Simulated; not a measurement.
# C3H9NOSi: molecular dynamics, part 2 of 3

Aim: follow the molecule's vibrations and see whether its bonds hold. The start is relaxed first. Runs: 166 steps of 1 fs under a Nosé-Hoover thermostat, set from 400 K to 800 K by a schedule; 40 steps of 2.5 fs at constant energy, with velocities drawn for 400 K; 166 steps of 0.25 fs under a Nosé-Hoover thermostat at 300 K. SMILES of the start: CC=C(O)[SiH2]N.

RKS revPBE-D4/STO-3G. Earlier steps stand in the parts before.

## (6) The trajectory

The trajectory, every 7 steps (energies from step 0):

```csv
time (fs),T (K),potential energy change (meV/atom),conserved energy change (meV/atom)
0.0,400,0.0,0.00
7.0,116,33.0,1.17
14.0,261,16.0,0.23
21.0,196,23.8,0.54
28.0,181,26.1,0.88
35.0,197,24.6,0.61
42.0,181,27.3,1.00
49.0,235,21.4,0.29
56.0,171,30.1,1.09
63.0,263,20.1,0.25
70.0,218,26.8,0.68
77.0,236,26.4,1.02
84.0,268,23.9,0.54
91.0,207,33.2,1.58
98.0,237,29.8,0.23
105.0,185,38.2,1.44
112.0,300,25.8,0.43
119.0,317,25.1,0.32
126.0,242,36.2,1.52
133.0,322,27.5,0.52
140.0,271,35.6,1.65
147.0,390,22.3,0.31
154.0,322,32.8,1.54
161.0,295,35.9,0.49
166.0,337,32.5,0.89
```

time (fs), T (K) and a bar:
```
      0.0        400 ##########################
      7.0        116 
     14.0        261 #############
     22.0        133 ##
     29.0        236 ###########
     36.0        155 ####
     43.0        238 ###########
     51.0        143 ##
     58.0        237 ###########
     65.0        218 #########
     72.0        228 ##########
     79.0        298 #################
     87.0        227 ##########
     94.0        241 ###########
    101.0        158 ####
    108.0        343 #####################
    115.0        180 ######
    123.0        378 ########################
    130.0        238 ###########
    137.0        346 #####################
    144.0        240 ###########
    152.0        444 ##############################
    159.0        222 ##########
    166.0        337 ####################
```

Maxima of the velocity power spectrum (cm⁻¹, relative height; resolution about 400 cm⁻¹): 250 (73), 750 (83), 1050 (76), 3370 (100).

## (7) Frames from the trajectory

Positions (Å) and forces (eV/Å):

```xyz
15
time_fs=24.0 T=191 dE=0.3628
C     0.298   -2.115    1.359    0.765   -0.008   -0.035
C     0.422   -0.644    0.902   -0.235    0.401   -0.788
C     0.195   -0.133   -0.377   -0.515   -1.345    0.644
O    -0.341   -0.983   -1.454    0.620    1.065    1.060
Si    0.407    1.727   -0.726   -1.025    0.066   -0.456
N    -1.109    2.696   -1.092    0.875    0.047   -0.213
H     1.344   -2.412    1.668   -0.679   -0.335   -0.249
H    -0.069   -2.816    0.550    0.255    0.389    0.612
H    -0.338   -2.239    2.276    0.030    0.135   -0.478
H     0.846    0.006    1.704   -0.243    0.005   -0.464
H    -0.384   -1.904   -0.964   -0.035    0.117   -0.170
H     1.281    1.933   -1.867    0.033   -0.162   -0.275
H     1.105    2.282    0.423   -0.251    0.130    0.159
H    -1.895    2.189   -1.583    0.395   -0.667   -0.385
H    -1.612    2.984   -0.224    0.012    0.162    1.039
15
time_fs=47.0 T=206 dE=0.3745
C     0.335   -2.071    1.355   -0.396    0.248    0.425
C     0.441   -0.633    0.885   -0.815    0.342   -0.243
C     0.067   -0.132   -0.338    0.444   -0.948   -0.185
O    -0.261   -0.961   -1.474   -0.078    0.572    0.477
Si    0.353    1.674   -0.748    1.151   -0.502    0.207
N    -1.029    2.746   -1.061   -2.626   -0.034    1.439
H     1.311   -2.434    1.715    0.328   -0.354   -0.050
H    -0.042   -2.711    0.543   -0.008   -0.543   -0.039
H    -0.366   -2.135    2.228    0.110   -0.117   -0.356
H     0.628    0.070    1.699    0.323    0.489    0.227
H    -0.303   -1.908   -1.049    0.019   -0.074   -0.022
H     1.253    1.675   -1.882    0.092    0.117   -0.303
H     1.008    2.256    0.416    0.125   -0.009   -0.028
H    -1.852    2.097   -1.461    1.206    0.988    0.707
H    -1.372    2.879    0.019    0.123   -0.176   -2.255
15
time_fs=71.0 T=184 dE=0.4719
C     0.368   -2.079    1.387   -0.059    0.186   -1.095
C     0.301   -0.632    0.946    1.480    0.901    1.054
C     0.110   -0.180   -0.317   -0.162    0.892   -0.685
O    -0.243   -0.909   -1.475   -0.200   -0.502   -0.344
Si    0.373    1.648   -0.785   -0.714    0.763   -0.238
N    -1.061    2.787   -0.994    4.261    0.090   -1.105
H     1.379   -2.405    1.699    0.102    0.049    0.080
H     0.065   -2.655    0.499   -0.026   -0.831   -0.027
H    -0.344   -2.283    2.179   -0.550   -0.337    0.854
H     0.764    0.116    1.643   -0.637   -0.405   -0.132
H    -0.182   -1.917   -1.209   -0.068    0.161    0.227
H     0.897    1.663   -2.144    0.336   -0.105    0.070
H     1.285    2.190    0.216   -0.039    0.097   -0.086
H    -1.612    2.305   -1.706   -1.608   -0.763   -1.226
H    -1.608    2.780   -0.159   -2.117   -0.196    2.655
15
time_fs=95.0 T=159 dE=0.5885
C     0.363   -2.148    1.397   -1.257    0.521   -0.505
C     0.271   -0.652    0.929    0.274   -0.366    0.473
C     0.119   -0.119   -0.319    0.109   -0.197    0.155
O    -0.217   -0.929   -1.413   -0.164   -0.340   -1.514
Si    0.410    1.693   -0.884   -0.649   -0.290    1.013
N    -1.081    2.759   -0.876   -2.664   -0.657   -0.213
H     1.392   -2.409    1.770   -0.592    0.271    0.135
H     0.139   -2.873    0.562    0.071    0.389    0.400
H    -0.441   -2.292    2.196    1.116   -0.219   -0.527
H     0.301    0.066    1.744    0.530    0.400    0.688
H    -0.455   -1.847   -0.998    0.169   -0.095    0.177
H     1.087    1.667   -2.185   -0.260    0.121    0.093
H     1.261    2.320    0.128    0.077   -0.157   -0.125
H    -1.643    2.584   -1.831    0.981    0.037    1.412
H    -1.874    2.357   -0.137    2.260    0.583   -1.662
15
time_fs=119.0 T=317 dE=0.3764
C     0.247   -2.066    1.331    1.135    1.036    0.027
C     0.317   -0.531    0.978    0.072   -1.282   -1.079
C     0.139   -0.131   -0.335    0.291   -0.001    0.211
O    -0.211   -0.991   -1.449    0.020    0.756    0.526
Si    0.409    1.688   -0.861    0.807   -0.582   -0.346
N    -1.097    2.692   -0.813    0.976    0.616   -1.000
H     1.247   -2.334    1.754   -0.398   -0.193    0.219
H     0.112   -2.735    0.452   -0.115    0.287   -0.083
H    -0.545   -2.318    2.049   -0.224   -0.009    0.421
H     0.797    0.156    1.726   -0.641   -0.422   -0.398
H    -0.226   -1.959   -1.059    0.025    0.292    0.269
H     0.900    1.684   -2.249   -0.187    0.068    0.269
H     1.470    2.282   -0.042   -0.273   -0.123    0.152
H    -1.501    2.381   -1.744   -0.487    0.276   -0.554
H    -1.744    2.167   -0.200   -1.002   -0.719    1.366
15
time_fs=142.0 T=355 dE=0.3804
C     0.141   -1.966    1.350    1.071    0.938    0.984
C     0.441   -0.535    0.872   -1.048   -0.930    0.419
C     0.243   -0.123   -0.399   -0.249   -0.497   -0.352
O    -0.201   -0.946   -1.459    0.114   -0.135   -0.748
Si    0.395    1.646   -0.851    0.133    1.345   -0.341
N    -1.110    2.578   -0.780    0.405    0.498    0.924
H     1.008   -2.233    1.964    0.523   -0.737    0.197
H    -0.027   -2.751    0.611   -0.046   -0.233   -0.692
H    -0.681   -1.972    2.065   -0.939    0.014    0.287
H     0.569    0.186    1.697    0.428    0.061   -0.170
H    -0.197   -1.910   -1.080   -0.053   -0.063    0.287
H     0.954    1.824   -2.198   -0.078   -0.082    0.238
H     1.259    2.159    0.205    0.038    0.245   -0.128
H    -1.806    2.362   -1.538   -0.290   -0.283    0.327
H    -1.567    2.510    0.194   -0.008   -0.139   -1.232
15
time_fs=166.0 T=337 dE=0.4868
C     0.065   -1.938    1.508   -0.800   -0.921    0.172
C     0.484   -0.624    0.839   -0.057    0.045    0.161
C     0.300   -0.202   -0.456   -0.030    0.887   -0.190
O    -0.182   -0.973   -1.573   -0.179    0.381    0.513
Si    0.445    1.724   -0.852   -0.926   -0.985   -0.590
N    -1.227    2.596   -0.760   -0.271   -2.267    0.688
H     0.780   -2.326    2.280    0.247    0.227   -0.678
H    -0.115   -2.744    0.737    0.175    0.337    0.580
H    -0.895   -1.857    2.119    0.501    0.298   -0.789
H     0.968    0.099    1.516   -0.203    0.175    0.152
H    -0.513   -1.870   -1.150    0.269    0.135    0.134
H     0.929    1.920   -2.216    0.144   -0.035    0.064
H     1.274    2.397    0.131    0.209   -0.075    0.074
H    -1.954    1.767   -1.069    1.381    1.464    0.489
H    -1.325    2.458    0.336   -0.460    0.335   -0.781
```

Reading of run 1. The set-point goes from 400 to 800 K in 166 fs, and the last tenth of the run averages 318 K. Such a rate, of order 10^15 K/s, is far beyond any furnace or quench, and the atoms lag the set-point. The conserved energy strays from its start by at most 1.85 meV/atom, 6.6 % of the mean kinetic energy, which is poor: the step of 1 fs is too long for the fastest motion. No bond forms or breaks.

## (8) Run 2

40 steps of 2.5 fs at constant energy, with velocities drawn for 400 K, starting from the last frame of an earlier run, with new velocities.

input.yaml

```yaml
crystal:
  periodic: [false, false, false]
  atoms:
    - { symbol: C, position_ang: [0.065449, -1.938183, 1.507789] }
    - { symbol: C, position_ang: [0.484449, -0.623635, 0.838498] }
    - { symbol: C, position_ang: [0.300202, -0.201536, -0.456408] }
    - { symbol: O, position_ang: [-0.182422, -0.973437, -1.573063] }
    - { symbol: Si, position_ang: [0.444564, 1.723471, -0.852265] }
    - { symbol: "N", position_ang: [-1.227344, 2.5958, -0.759814] }
    - { symbol: H, position_ang: [0.780268, -2.326127, 2.280189] }
    - { symbol: H, position_ang: [-0.11481, -2.744309, 0.737273] }
    - { symbol: H, position_ang: [-0.894597, -1.857067, 2.11853] }
    - { symbol: H, position_ang: [0.967842, 0.098843, 1.516231] }
    - { symbol: H, position_ang: [-0.513514, -1.869898, -1.150093] }
    - { symbol: H, position_ang: [0.929196, 1.919959, -2.215567] }
    - { symbol: H, position_ang: [1.27379, 2.397375, 0.131235] }
    - { symbol: H, position_ang: [-1.954266, 1.766994, -1.068863] }
    - { symbol: H, position_ang: [-1.325054, 2.458236, 0.335899] }
basis:
  gaussian: { orbitals: STO-3G }
hamiltonian:
  xc: revpbe
  dispersion: d4
md:
  timestep: 2.5
  n_steps: 40
  ensemble: nve
  temperature: 400.0
  initial_velocities: maxwell_boltzmann
  seed: 670492
scf:
  lower_state_search: "off"
```

Started as:

```
$ dft run input.yaml --threads 1 --pin off --max-ram 2048MiB --backend cpu --events-out ev --progress --plain --runs-dir out
```

Standard output, cut to the lines that bear on the results:

```text
Warning: RAYON_NUM_THREADS=1 ignored (pool sized by the plan → 1); use --threads N
[...]
Functional definition: revPBE
[...]
628 factors; integrals over basis functions are off by at most 1.8e-5 eV
[...]
mean field -14490.28199848 eV, -532.5080415781 hartree, gradient 3.2e-6 eV, S^2 0.000000; 0 other end points of the search recorded, 0 dependent functions left out
[...]
reference -14490.28203283 eV, -532.5080428405 hartree; 28, 28 occupied and 15, 15 virtual orbitals, 628 factors
[...]
Atom 11 at     1.120213     1.585089    -2.001784 Å, force     0.256312     0.160261    -0.729044 eV/Å
Atom 12 at     1.220416     2.213766     0.260296 Å, force    -0.012595     0.207944     0.130190 eV/Å
Atom 13 at    -1.402727     2.297449    -1.895952 Å, force    -1.965858    -1.366188    -3.458146 eV/Å
Atom 14 at    -1.919106     2.490279    -0.311994 Å, force     2.996505     0.434338    -2.145627 eV/Å
Dipole moment:    -0.143073    -0.407925    -0.024175 e Å
Checks for a lower state left out: stability, starts, cluster_reference, orbital_swaps, neighbouring_geometries, increment
```

Wall time 1.7 min (1 thread of Arm Neoverse V1, shared host); peak memory 0.088 GiB.

## (9) The trajectory

The trajectory, every 3 steps (energies from step 0):

| time (fs) | T (K) | potential energy change (meV/atom) | total energy change (meV/atom) |
| --- | --- | --- | --- |
| 0.0 | 400 | 0.0 | 0.00 |
| 7.5 | 345 | 22.0 | 15.81 |
| 15.0 | 349 | 18.9 | 13.27 |
| 22.5 | 314 | 16.3 | 6.66 |
| 30.0 | 282 | 30.9 | 17.71 |
| 37.5 | 458 | 13.9 | 20.42 |
| 45.0 | 400 | 8.0 | 7.99 |
| 52.5 | 401 | 7.8 | 7.86 |
| 60.0 | 387 | 6.2 | 4.71 |
| 67.5 | 261 | 23.9 | 8.32 |
| 75.0 | 302 | 23.5 | 12.52 |
| 82.5 | 305 | 41.0 | 30.35 |
| 90.0 | 301 | 54.2 | 43.16 |
| 97.5 | 439 | 38.5 | 42.86 |
| 100.0 | 592 | 20.0 | 41.49 |

time (fs), T (K) and a bar:
```
      0.0        400 #############
      5.0        260 
      7.5        345 ########
     12.5        303 ####
     17.5        423 ###############
     22.5        314 #####
     25.0        322 ######
     30.0        282 ##
     35.0        479 ####################
     40.0        327 ######
     42.5        317 #####
     47.5        423 ###############
     52.5        401 #############
     57.5        408 #############
     60.0        387 ###########
     65.0        346 ########
     70.0        294 ###
     75.0        302 ####
     77.5        320 #####
     82.5        305 ####
     87.5        319 #####
     92.5        428 ###############
     95.0        445 #################
    100.0        592 ##############################
```

## (10) Positions and forces

Extended XYZ, with forces in eV/Å:

```xyz
15
time_fs=15.0 T=349 dE=0.2840
C     0.094   -1.939    1.411   -0.394   -1.167   -1.884
C     0.477   -0.587    0.813   -0.244   -0.028    0.197
C     0.300   -0.150   -0.448   -0.934   -0.319   -1.778
O    -0.214   -1.019   -1.493    0.536    1.429    0.192
Si    0.421    1.692   -0.837   -0.735   -0.142    1.877
N    -1.171    2.616   -0.783   -3.336   -1.405    0.171
H     0.933   -2.302    1.980    0.846   -0.565    1.123
H    -0.177   -2.826    0.696    0.443    1.844    0.700
H    -0.775   -1.793    2.053   -0.538   -0.112    0.746
H     0.783    0.210    1.492    0.268   -0.092    0.903
H    -0.234   -1.892   -0.963   -0.191   -0.957    0.150
H     1.213    1.859   -1.995    0.150    0.406   -1.309
H     1.137    2.325    0.264    0.180   -0.163    0.017
H    -2.024    1.926   -1.128    2.227    1.211   -0.185
H    -1.594    2.617    0.254    1.720    0.062   -0.920
15
time_fs=27.5 T=344 dE=0.1712
C     0.141   -1.959    1.355    0.925    1.078    2.474
C     0.461   -0.520    0.842   -0.523   -1.121    0.445
C     0.234   -0.133   -0.472    0.531   -0.167    2.701
O    -0.222   -1.021   -1.431   -0.277   -1.108   -1.609
Si    0.390    1.684   -0.805    0.862   -0.639    0.111
N    -1.094    2.604   -0.843   -2.435    0.417    1.079
H     1.054   -2.479    1.845   -1.286    0.837   -0.518
H    -0.165   -2.579    0.546   -0.671   -1.407   -1.417
H    -0.730   -1.939    2.116    1.247   -0.051   -0.883
H     0.742    0.139    1.696    0.076    0.261   -0.862
H    -0.098   -1.978   -1.012   -0.178    0.710   -0.066
H     0.889    2.014   -2.087    0.966   -0.102   -0.984
H     1.240    2.018    0.323    0.030    0.701   -0.102
H    -1.845    2.021   -1.371    0.695    0.432    0.242
H    -1.494    2.549    0.165    0.038    0.158   -0.612
15
time_fs=42.5 T=317 dE=0.2601
C     0.214   -1.975    1.302   -0.118   -1.399    1.218
C     0.399   -0.546    0.930   -0.150    0.447   -1.625
C     0.165   -0.156   -0.359    0.142    0.233   -0.846
O    -0.232   -1.017   -1.463    0.239   -0.157    1.383
Si    0.422    1.673   -0.806   -0.484    0.676   -0.733
N    -1.138    2.670   -0.853    1.273   -0.702   -2.572
H     1.142   -2.432    1.695    0.481   -0.290   -0.503
H    -0.199   -2.588    0.436    0.477    0.333    0.916
H    -0.458   -2.115    2.172   -0.629    0.125   -0.087
H     0.849    0.229    1.560   -0.098   -0.262    0.808
H    -0.213   -1.991   -1.006   -0.086    1.256   -0.618
H     1.083    1.683   -2.134   -0.477    0.198    0.374
H     1.269    2.432    0.110    0.116   -0.536    0.290
H    -1.623    2.195   -1.773   -0.139    0.844    2.874
H    -1.667    2.484    0.065   -0.547   -0.764   -0.879
15
time_fs=57.5 T=408 dE=0.1620
C     0.301   -2.100    1.386   -1.061    0.325   -2.825
C     0.337   -0.613    0.932   -0.065   -0.221    0.478
C     0.133   -0.101   -0.323   -0.047   -0.829   -0.189
O    -0.228   -0.919   -1.446   -0.351   -1.090    0.831
Si    0.424    1.679   -0.846    0.216    0.896   -1.003
N    -1.144    2.713   -0.898    3.487    1.121   -3.082
H     1.295   -2.490    1.546    1.278   -0.367    0.178
H    -0.182   -2.769    0.592    0.467    0.638    0.801
H    -0.253   -2.245    2.293   -0.853   -0.006    1.305
H     0.554    0.085    1.755    0.194    0.187    0.014
H    -0.432   -1.854   -0.959    0.319    1.012   -0.802
H     1.083    1.647   -2.203   -0.432    0.135    1.015
H     1.312    2.211    0.191   -0.101    0.140   -0.209
H    -1.563    2.467   -1.900   -0.113   -0.332    2.019
H    -1.577    2.160   -0.172   -2.937   -1.609    1.469
15
time_fs=72.5 T=351 dE=0.1507
C     0.366   -2.172    1.419    0.382    0.610    0.186
C     0.262   -0.671    0.957    0.580   -0.955    1.680
C     0.124   -0.136   -0.279    0.362    1.393   -0.116
O    -0.245   -0.825   -1.429   -0.733   -2.385   -1.198
Si    0.402    1.701   -0.873    0.503   -0.532    2.106
N    -1.072    2.687   -0.940   -0.327    0.419    0.204
H     1.482   -2.482    1.403   -1.474    0.370    0.577
H    -0.151   -2.918    0.798   -0.345   -0.084   -0.485
H    -0.113   -2.229    2.455    0.992   -0.215   -0.909
H     0.503   -0.067    1.859    0.043    0.521   -0.714
H    -0.453   -1.840   -1.139    0.424    1.313   -0.102
H     1.016    1.867   -2.174    0.086   -0.375   -0.311
H     1.309    2.293    0.119   -0.136   -0.100   -0.096
H    -1.372    2.506   -1.925   -0.839    0.153   -0.797
H    -1.893    2.299   -0.375    0.483   -0.132   -0.023
15
time_fs=85.0 T=264 dE=1.1073
C     0.381   -2.170    1.412   -1.299   -0.256   -1.734
C     0.257   -0.690    1.028    0.187    1.100   -2.412
C     0.137   -0.129   -0.252   -0.717   -0.779   -0.548
O    -0.288   -0.829   -1.493    0.704    2.577    1.308
Si    0.403    1.699   -0.823   -0.717   -0.595    0.018
N    -1.047    2.670   -1.037   -4.556   -0.125    4.746
H     1.420   -2.446    1.359    1.553   -0.550   -0.473
H    -0.210   -2.890    0.734    0.668    1.036    0.876
H     0.144   -2.380    2.443   -0.910    0.009    1.205
H     0.654    0.072    1.707    0.061   -0.130    0.912
H    -0.276   -1.774   -1.180   -0.140   -2.314    0.593
H     0.983    1.541   -2.130    0.409    0.174   -0.460
H     1.300    2.459    0.060   -0.103   -0.334    0.094
H    -1.649    2.872   -1.853    0.574   -0.514   -1.591
H    -1.995    2.437   -0.257    4.285    0.701   -2.535
15
time_fs=100.0 T=592 dE=0.2993
C     0.393   -2.126    1.345   -0.690   -1.430   -1.353
C     0.344   -0.636    0.970    0.036   -0.434   -0.592
C     0.071   -0.128   -0.286    0.693    0.391    2.074
O    -0.283   -0.831   -1.421   -0.471    0.249   -1.991
Si    0.377    1.663   -0.783    0.238   -0.232    1.446
N    -1.037    2.711   -1.070   -1.490    1.295    4.931
H     1.426   -2.614    1.273   -0.903    0.611   -0.325
H    -0.361   -2.744    0.688    1.437    0.847    1.153
H     0.104   -2.267    2.399   -0.332    0.006    0.283
H     0.580    0.018    1.821    0.157    0.468   -0.208
H    -0.279   -1.821   -1.219    0.051   -1.207    0.785
H     1.120    1.585   -2.002    0.256    0.160   -0.729
H     1.220    2.214    0.260   -0.013    0.208    0.130
H    -1.403    2.297   -1.896   -1.966   -1.366   -3.458
H    -1.919    2.490   -0.312    2.997    0.434   -2.146
```

Reading of run 2. The temperature starts at 400 K and averages 364 K in the second half, where it ranges from 261 to 592 K. The total energy strays from its start by at most 58.62 meV/atom, 145 % of the mean kinetic energy, which is poor: the step of 2.5 fs is too long for the fastest motion. No bond forms or breaks.

## (11) Run 3

166 steps of 0.25 fs under a Nosé-Hoover thermostat at 300 K, from the relaxed start.

input.yaml

```yaml
crystal:
  periodic: [false, false, false]
  atoms:
    - { symbol: C, position_ang: [0.287576, -2.10652, 1.335321] }
    - { symbol: C, position_ang: [0.466163, -0.646718, 0.905813] }
    - { symbol: C, position_ang: [0.182005, -0.119391, -0.322726] }
    - { symbol: O, position_ang: [-0.361879, -0.850022, -1.420936] }
    - { symbol: Si, position_ang: [0.419645, 1.711411, -0.740839] }
    - { symbol: "N", position_ang: [-1.114211, 2.608092, -1.08603] }
    - { symbol: H, position_ang: [1.259143, -2.562096, 1.627652] }
    - { symbol: H, position_ang: [-0.143173, -2.737515, 0.528427] }
    - { symbol: H, position_ang: [-0.389326, -2.186453, 2.213938] }
    - { symbol: H, position_ang: [0.875976, 0.025534, 1.679565] }
    - { symbol: H, position_ang: [-0.449403, -1.814419, -1.041978] }
    - { symbol: H, position_ang: [1.254292, 1.829422, -1.931124] }
    - { symbol: H, position_ang: [1.055304, 2.340806, 0.409068] }
    - { symbol: H, position_ang: [-1.599234, 2.05674, -1.864493] }
    - { symbol: H, position_ang: [-1.764677, 2.400431, -0.262258] }
basis:
  gaussian: { orbitals: STO-3G }
hamiltonian:
  xc: revpbe
  dispersion: d4
md:
  timestep: 0.25
  n_steps: 166
  ensemble: nvt_nose_hoover
  temperature: 300.0
  initial_velocities: maxwell_boltzmann
  seed: 678778
  nose_hoover: { tau: 50.0, chain_length: 3 }
scf:
  lower_state_search: "off"
```

Started as:

```
$ dft run input.yaml --threads 1 --pin off --max-ram 2048MiB --backend cpu --events-out ev --progress --plain --runs-dir out
```

Standard output, cut to the lines that bear on the results:

```text
Warning: RAYON_NUM_THREADS=1 ignored (pool sized by the plan → 1); use --threads N
[...]
[... 1 set-up line as earlier in the session ...]
[...]
628 factors; integrals over basis functions are off by at most 1.2e-5 eV
[...]
mean field -14490.74414208 eV, -532.5250250422 hartree, gradient 9.9e-6 eV, S^2 0.000000; 0 other end points of the search recorded, 0 dependent functions left out
[...]
reference -14490.74417682 eV, -532.5250263188 hartree; 28, 28 occupied and 15, 15 virtual orbitals, 628 factors
[...]
md step    60: t =    15.00 fs  T =   204.9 K  F+E_penalty+E_count = -14491.55496450 eV  E_kin = 0.344332 eV  conserved = -14491.22015582 eV  (14 SCF iters)
[...]
md step    80: t =    20.00 fs  T =   195.7 K  F+E_penalty+E_count = -14491.53084381 eV  E_kin = 0.328819 eV  conserved = -14491.22017422 eV  (14 SCF iters)
md step    81: t =    20.25 fs  T =   186.6 K  F+E_penalty+E_count = -14491.51494555 eV  E_kin = 0.313585 eV  conserved = -14491.22008342 eV  (14 SCF iters)
```

## (12) More of the same log: dynamics from the start

The log, continued, cut to the lines that bear on the results:

```text
md step    82: t =    20.50 fs  T =   174.4 K  F+E_penalty+E_count = -14491.49377118 eV  E_kin = 0.293077 eV  conserved = -14491.21996468 eV  (14 SCF iters)
[...]
md step   103: t =    25.75 fs  T =   159.5 K  F+E_penalty+E_count = -14491.45806364 eV  E_kin = 0.267955 eV  conserved = -14491.21984520 eV  (14 SCF iters)
[...]
Atom 12 at     0.902356     2.395012     0.492057 Å, force     0.343104     0.127802    -0.339323 eV/Å
Atom 13 at    -1.734513     1.588959    -1.521853 Å, force     0.678844     0.965366     0.170998 eV/Å
Atom 14 at    -1.618265     2.591875    -0.232872 Å, force    -0.358902     0.160033     0.652377 eV/Å
Dipole moment:    -0.061837    -0.341008     0.284321 e Å
Checks for a lower state left out: stability, starts, cluster_reference, orbital_swaps, neighbouring_geometries, increment
```

Wall time 6.5 min (1 thread of Arm Neoverse V1, shared host); peak memory 0.09 GiB.

(Part 2 of 3 ends here.)
